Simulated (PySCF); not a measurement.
**C₃H₆S₂Se, a complex of two parts: NMR shifts**

Wanted: the NMR shifts for `S=C=S` with `C[Se]C`.

Programs: PySCF 2.14.0. All values are calculated, for the isolated system unless a continuum is named. Atoms count from 0, parts from 1.

## (1) Starting point

12 atoms, charge 0, multiplicity 1; geometry: GFN1-xTB, MD frame. Parts: 1 = atoms 0–2, `S=C=S`, charge 0; 2 = atoms 3–11, `C[Se]C`, charge 0.

## (2) Shielding tensors: 375 fs

What the job is given:

```
{"job": {"kind": "nmr", "xc": "PBE0", "basis": "pcSseg-1", "pop": false}, "charge": 0, "multiplicity": 1, "parts": [{"atoms": "0-2", "charge": 0, "multiplicity": 1}, {"atoms": "3-11", "charge": 0, "multiplicity": 1}]}
S     -3.653180     0.633522     1.154373
C     -2.194386     0.636179     1.816909
S     -0.738706     0.593661     2.392738
C      2.165286     0.801172    -0.245532
Se     2.085898    -1.068468    -0.396562
C      0.192613    -1.262284    -0.645813
H      3.085002     1.122946    -0.820401
H      2.219058     1.083379     0.843786
H      1.312969     1.353162    -0.655259
H     -0.193345    -0.765561    -1.499971
H      0.007269    -2.357391    -0.796718
H     -0.344816    -0.970725     0.212186
```

Level: GIAO PBE0/pcSseg-1 NMR shielding, non-relativistic, gas phase.

Run with:

```console
OMP_NUM_THREADS=1 python cluster_run.py task.json out
```

One launch serves the whole session: the jobs run in the order shown.

What it wrote:

```text
coarse grid: 50336 points
cycle   1  E = -3314.7879408833  dE = -5.614e-01  |g| = 7.350e-01  |ddm| = 3.405e+00
cycle   2  E = -3314.7253612261  dE =  6.258e-02  |g| = 7.272e-01  |ddm| = 7.357e-01
cycle   3  E = -3314.7969743344  dE = -7.161e-02  |g| = 3.531e-01  |ddm| = 7.054e-01
cycle   4  E = -3314.8299567888  dE = -3.298e-02  |g| = 8.022e-02  |ddm| = 3.290e-01
cycle   5  E = -3314.8313132628  dE = -1.356e-03  |g| = 2.017e-02  |ddm| = 7.780e-02
cycle   6  E = -3314.8314029631  dE = -8.970e-05  |g| = 1.040e-02  |ddm| = 3.081e-02
cycle   7  E = -3314.8314398332  dE = -3.687e-05  |g| = 2.275e-03  |ddm| = 1.423e-02
cycle   8  E = -3314.8314413905  dE = -1.557e-06  |g| = 3.020e-04  |ddm| = 2.523e-03
final grid: 102424 points
cycle   9  E = -3314.8314352178  dE = -1.437e-08  |g| = 3.614e-04  |ddm| = 1.060e-03
cycle  10  E = -3314.8314351365  dE =  8.122e-08  |g| = 6.080e-04  |ddm| = 1.007e-03
cycle  11  E = -3314.8314352383  dE = -1.017e-07  |g| = 1.731e-04  |ddm| = 8.025e-04
cycle  12  E = -3314.8314352476  dE = -9.339e-09  |g| = 1.447e-05  |ddm| = 2.011e-04
cycle  13  E = -3314.8314352477  dE = -5.321e-11  |g| = 5.421e-06  |ddm| = 1.930e-05
converged SCF energy = -3314.8314352477

GIAO shielding tensors (ppm)
atom      isotropic    diamagn.    paramagn.     s11        s22        s33       span
  0 S      447.628    1056.267    -608.639    139.154    145.357   1058.373    919.218
  1 C      -34.696     271.074    -305.770   -196.303   -193.638    285.852    482.154
  2 S      446.062    1057.548    -611.487    137.892    152.547   1047.747    909.855
  3 C      171.240     247.589     -76.349    151.049    170.602    192.069     41.021
  4 Se    1893.615    2996.757   -1103.142   1604.639   1710.359   2365.846    761.207
  5 C      172.119     248.817     -76.698    150.849    175.052    190.457     39.609
  6 H       28.415      27.066       1.350     21.363     25.929     37.954     16.591
  7 H       28.180      28.627      -0.447     22.543     25.789     36.209     13.667
  8 H       30.035      31.035      -1.000     25.584     27.911     36.610     11.026
  9 H       30.544      32.026      -1.482     25.055     28.419     38.157     13.102
 10 H       29.639      29.035       0.604     23.699     26.582     38.637     14.939
 11 H       29.805      33.923      -4.117     21.928     26.735     40.753     18.825

== part 1 alone, relaxed ==
coarse grid: 4336 points
cycle   1  E = -834.0926547667  dE =  4.234e-01  |g| = 1.905e-01  |ddm| = 2.102e+00
cycle   2  E = -834.0647499000  dE =  2.790e-02  |g| = 3.899e-01  |ddm| = 4.234e-01
cycle   3  E = -834.1025736946  dE = -3.782e-02  |g| = 1.810e-02  |ddm| = 2.689e-01
cycle   4  E = -834.1026476975  dE = -7.400e-05  |g| = 7.387e-03  |ddm| = 3.897e-02
cycle   5  E = -834.1026626123  dE = -1.491e-05  |g| = 9.325e-04  |ddm| = 7.976e-03
cycle   6  E = -834.1026627140  dE = -1.017e-07  |g| = 1.270e-04  |ddm| = 1.254e-03
final grid: 34704 points
cycle   7  E = -834.1243708730  dE =  9.522e-07  |g| = 7.778e-03  |ddm| = 1.548e-02
cycle   8  E = -834.1243260542  dE =  4.482e-05  |g| = 1.530e-02  |ddm| = 1.650e-02
cycle   9  E = -834.1243848381  dE = -5.878e-05  |g| = 1.083e-03  |ddm| = 1.159e-02
cycle  10  E = -834.1243851360  dE = -2.979e-07  |g| = 9.155e-05  |ddm| = 1.082e-03
cycle  11  E = -834.1243851356  dE =  4.233e-10  |g| = 9.595e-05  |ddm| = 2.150e-04
cycle  12  E = -834.1243851389  dE = -3.291e-09  |g| = 3.284e-06  |ddm| = 1.161e-04
cycle  13  E = -834.1243851389  dE = -6.025e-12  |g| = 3.650e-07  |ddm| = 5.005e-06
converged SCF energy = -834.1243851389

GIAO shielding tensors (ppm)
atom      isotropic    diamagn.    paramagn.     s11        s22        s33       span
  0 S      499.063    1056.575    -557.512    217.625    217.625   1061.939    844.314
  1 C      -22.510     269.326    -291.836   -179.662   -179.662    291.794    471.455
  2 S      499.062    1056.576    -557.513    217.624    217.624   1061.939    844.315

== part 2 alone, relaxed ==
coarse grid: 32528 points
cycle   1  E = -2480.6937029465  dE = -9.946e-01  |g| = 6.895e-01  |ddm| = 2.644e+00
cycle   2  E = -2480.6955177551  dE = -1.815e-03  |g| = 4.522e-01  |ddm| = 4.167e-01
cycle   3  E = -2480.7147477038  dE = -1.923e-02  |g| = 1.314e-01  |ddm| = 3.165e-01
cycle   4  E = -2480.7183680951  dE = -3.620e-03  |g| = 2.511e-02  |ddm| = 1.398e-01
cycle   5  E = -2480.7185552548  dE = -1.872e-04  |g| = 1.793e-03  |ddm| = 2.709e-02
cycle   6  E = -2480.7185557364  dE = -4.815e-07  |g| = 6.789e-04  |ddm| = 2.682e-03
final grid: 67728 points
cycle   7  E = -2480.7185478791  dE = -3.435e-08  |g| = 7.334e-04  |ddm| = 1.717e-03
cycle   8  E = -2480.7185478821  dE = -3.040e-09  |g| = 8.149e-04  |ddm| = 1.556e-03
cycle   9  E = -2480.7185479576  dE = -7.545e-08  |g| = 4.424e-05  |ddm| = 7.139e-04
cycle  10  E = -2480.7185479581  dE = -4.816e-10  |g| = 1.021e-05  |ddm| = 4.495e-05
converged SCF energy = -2480.7185479581

GIAO shielding tensors (ppm)
atom      isotropic    diamagn.    paramagn.     s11        s22        s33       span
  0 C      170.679     247.345     -76.665    154.628    167.861    189.548     34.920
  1 Se    1766.511    2997.427   -1230.916   1517.327   1544.708   2237.497    720.169
  2 C      170.736     247.349     -76.614    154.703    167.904    189.600     34.898
  3 H       29.802      29.835      -0.033     23.971     27.300     38.135     14.164
  4 H       30.135      28.793       1.342     24.383     26.696     39.325     14.942
  5 H       29.827      29.855      -0.027     24.017     27.323     38.141     14.124
  6 H       29.832      29.857      -0.025     24.023     27.325     38.149     14.126
  7 H       29.808      29.844      -0.035     23.974     27.307     38.144     14.171
  8 H       30.143      28.803       1.341     24.388     26.703     39.338     14.949
```

Wall time 40 s (1 thread of Arm Neoverse N1, shared host); peak memory 0.85 GiB.

No reference compound was run at this level, so shieldings alone are listed. Each atom is listed at this fixed geometry, with no averaging over motion; a spectrum would average atoms that exchange fast.

```csv
atoms,environment,σ (ppm)
C1,carbon bonded to 2 S,-34.7
C3,"carbon bonded to Se, 3 H",171.2
C5,"carbon bonded to Se, 3 H",172.1
H7,hydrogen on a carbon bonded to Se,28.18
H6,hydrogen on a carbon bonded to Se,28.42
H10,hydrogen on a carbon bonded to Se,29.64
H11,hydrogen on a carbon bonded to Se,29.81
H8,hydrogen on a carbon bonded to Se,30.03
H9,hydrogen on a carbon bonded to Se,30.54
S2,sulfur bonded to C,446
S0,sulfur bonded to C,448
Se4,selenium bonded to 2 C,1894
```

## (3) Shielding tensors: 600 fs

What the job is given:

```
{"job": {"kind": "nmr", "xc": "PBE0", "basis": "pcSseg-1", "pop": false}, "charge": 0, "multiplicity": 1, "parts": [{"atoms": "0-2", "charge": 0, "multiplicity": 1}, {"atoms": "3-11", "charge": 0, "multiplicity": 1}]}
S     -3.596962     0.536198     1.085366
C     -2.371582     0.466694     2.034574
S     -0.948285     0.686340     2.756101
C      1.906000     0.790989     0.678678
Se     1.630200    -0.930810    -0.399604
C     -0.183364    -1.227750     0.111156
H      1.095663     0.907149     1.305249
H      2.026291     1.545147    -0.076704
H      2.866258     0.736842     1.114177
H     -0.831097    -0.486809    -0.219356
H     -0.412624    -2.253885    -0.252688
H     -0.202664    -1.348182     1.242410
```

Level: GIAO PBE0/pcSseg-1 NMR shielding, non-relativistic, gas phase.

What it wrote:

```text
coarse grid: 50336 points
cycle   1  E = -3314.7709456686  dE = -5.688e-01  |g| = 7.341e-01  |ddm| = 3.416e+00
cycle   2  E = -3314.7039007649  dE =  6.704e-02  |g| = 7.339e-01  |ddm| = 7.884e-01
cycle   3  E = -3314.7758364791  dE = -7.194e-02  |g| = 3.664e-01  |ddm| = 8.007e-01
cycle   4  E = -3314.8125766053  dE = -3.674e-02  |g| = 8.217e-02  |ddm| = 3.901e-01
cycle   5  E = -3314.8140112057  dE = -1.435e-03  |g| = 2.725e-02  |ddm| = 9.882e-02
cycle   6  E = -3314.8142032963  dE = -1.921e-04  |g| = 1.304e-02  |ddm| = 4.290e-02
cycle   7  E = -3314.8142595802  dE = -5.628e-05  |g| = 2.144e-03  |ddm| = 1.636e-02
cycle   8  E = -3314.8142608828  dE = -1.303e-06  |g| = 4.035e-04  |ddm| = 2.418e-03
final grid: 102424 points
cycle   9  E = -3314.8143450310  dE = -7.180e-09  |g| = 5.984e-04  |ddm| = 1.737e-03
cycle  10  E = -3314.8143447350  dE =  2.960e-07  |g| = 1.102e-03  |ddm| = 1.805e-03
cycle  11  E = -3314.8143451168  dE = -3.818e-07  |g| = 2.540e-04  |ddm| = 1.409e-03
cycle  12  E = -3314.8143451373  dE = -2.049e-08  |g| = 3.127e-05  |ddm| = 3.053e-04
cycle  13  E = -3314.8143451376  dE = -2.801e-10  |g| = 5.877e-06  |ddm| = 3.804e-05
converged SCF energy = -3314.8143451376

GIAO shielding tensors (ppm)
atom      isotropic    diamagn.    paramagn.     s11        s22        s33       span
  0 S      416.674    1057.149    -640.475    109.117    119.281   1021.624    912.507
  1 C      -37.666     272.064    -309.730   -193.353   -191.779    272.134    465.487
  2 S      418.115    1057.055    -638.939     97.496    113.380   1043.470    945.974
  3 C      173.757     247.298     -73.541    148.151    175.545    197.574     49.423
  4 Se    1719.464    2997.928   -1278.464   1388.075   1507.661   2262.656    874.581
  5 C      171.396     249.161     -77.765    157.933    174.816    181.440     23.507
  6 H       30.459      32.093      -1.635     21.364     29.068     40.944     19.580
  7 H       29.474      30.669      -1.195     23.114     27.513     37.795     14.681
  8 H       30.654      29.896       0.758     24.731     28.037     39.193     14.463
  9 H       30.272      34.617      -4.345     24.459     27.043     39.316     14.857
 10 H       29.368      29.665      -0.297     22.931     27.423     37.751     14.820
 11 H       27.169      30.785      -3.616     22.127     23.333     36.047     13.919
```

Wall time 31 s (1 thread of Arm Neoverse N1, shared host); peak memory 0.86 GiB.

In short: σ C1 -37.7, C5 171.4, C3 173.8, S0 417, H11 27.17, H10 29.37 ppm.

## (4) Nuclear shieldings: 825 fs

What the job is given:

```
{"job": {"kind": "nmr", "xc": "PBE0", "basis": "pcSseg-1", "pop": false}, "charge": 0, "multiplicity": 1, "parts": [{"atoms": "0-2", "charge": 0, "multiplicity": 1}, {"atoms": "3-11", "charge": 0, "multiplicity": 1}]}
S     -4.008662    -0.034281     0.974847
C     -2.836732     0.101028     1.969991
S     -1.642423     0.472145     2.920306
C      1.444766     0.919151    -0.046133
Se     1.661114    -1.061371    -0.497453
C     -0.038546    -1.674054     0.371490
H      1.155527     1.578626    -0.920874
H      2.501680     1.293965     0.210829
H      0.683105     1.103446     0.765803
H     -0.598060    -0.888661     0.831966
H     -0.711015    -2.145438    -0.377640
H      0.163732    -2.397124     1.161373
```

Method: GIAO PBE0/pcSseg-1 NMR shielding, non-relativistic, gas phase.

What it wrote:

```text
coarse grid: 50336 points
cycle   1  E = -3314.7913912526  dE = -7.327e-01  |g| = 7.110e-01  |ddm| = 3.367e+00
cycle   2  E = -3314.7579499620  dE =  3.344e-02  |g| = 6.138e-01  |ddm| = 6.328e-01
cycle   3  E = -3314.7984672984  dE = -4.052e-02  |g| = 3.107e-01  |ddm| = 6.039e-01
cycle   4  E = -3314.8235725403  dE = -2.511e-02  |g| = 7.052e-02  |ddm| = 2.953e-01
cycle   5  E = -3314.8245648313  dE = -9.923e-04  |g| = 1.810e-02  |ddm| = 6.579e-02
cycle   6  E = -3314.8246569981  dE = -9.217e-05  |g| = 4.842e-03  |ddm| = 2.294e-02
cycle   7  E = -3314.8246619503  dE = -4.952e-06  |g| = 2.935e-03  |ddm| = 8.656e-03
final grid: 102424 points
cycle   8  E = -3314.8246352295  dE =  1.414e-05  |g| = 6.996e-03  |ddm| = 1.158e-02
cycle   9  E = -3314.8245479599  dE =  8.727e-05  |g| = 1.720e-02  |ddm| = 2.836e-02
cycle  10  E = -3314.8246522251  dE = -1.043e-04  |g| = 7.162e-04  |ddm| = 2.041e-02
cycle  11  E = -3314.8246523680  dE = -1.428e-07  |g| = 9.246e-05  |ddm| = 7.013e-04
cycle  12  E = -3314.8246523699  dE = -1.968e-09  |g| = 3.681e-05  |ddm| = 1.034e-04
cycle  13  E = -3314.8246523703  dE = -3.151e-10  |g| = 2.074e-06  |ddm| = 2.785e-05
converged SCF energy = -3314.8246523703

GIAO shielding tensors (ppm)
atom      isotropic    diamagn.    paramagn.     s11        s22        s33       span
  0 S      478.145    1056.900    -578.755    184.632    192.008   1057.796    873.164
  1 C      -26.200     269.614    -295.814   -183.323   -180.494    285.217    468.540
  2 S      474.245    1056.664    -582.419    185.812    201.466   1035.458    849.645
  3 C      153.393     246.314     -92.921    121.390    155.063    183.726     62.336
  4 Se    1627.294    2997.122   -1369.828   1298.221   1448.337   2135.325    837.104
  5 C      164.288     248.756     -84.468    130.232    168.582    194.051     63.819
  6 H       28.137      29.254      -1.117     23.710     25.299     35.403     11.693
  7 H       27.904      27.245       0.660     22.149     25.278     36.286     14.137
  8 H       28.746      30.139      -1.392     22.436     27.795     36.008     13.573
  9 H       30.038      35.023      -4.985     22.196     26.025     41.894     19.698
 10 H       28.693      30.509      -1.815     22.699     27.051     36.330     13.631
 11 H       29.324      30.000      -0.677     23.492     27.477     37.001     13.508
```

Wall time 30 s (1 thread of Arm Neoverse N1, shared host); peak memory 0.86 GiB.

In short: σ C1 -26.2, C3 153.4, C5 164.3, S2 474, H7 27.90, H6 28.14 ppm.

(Part 1 of 2 ends here.)
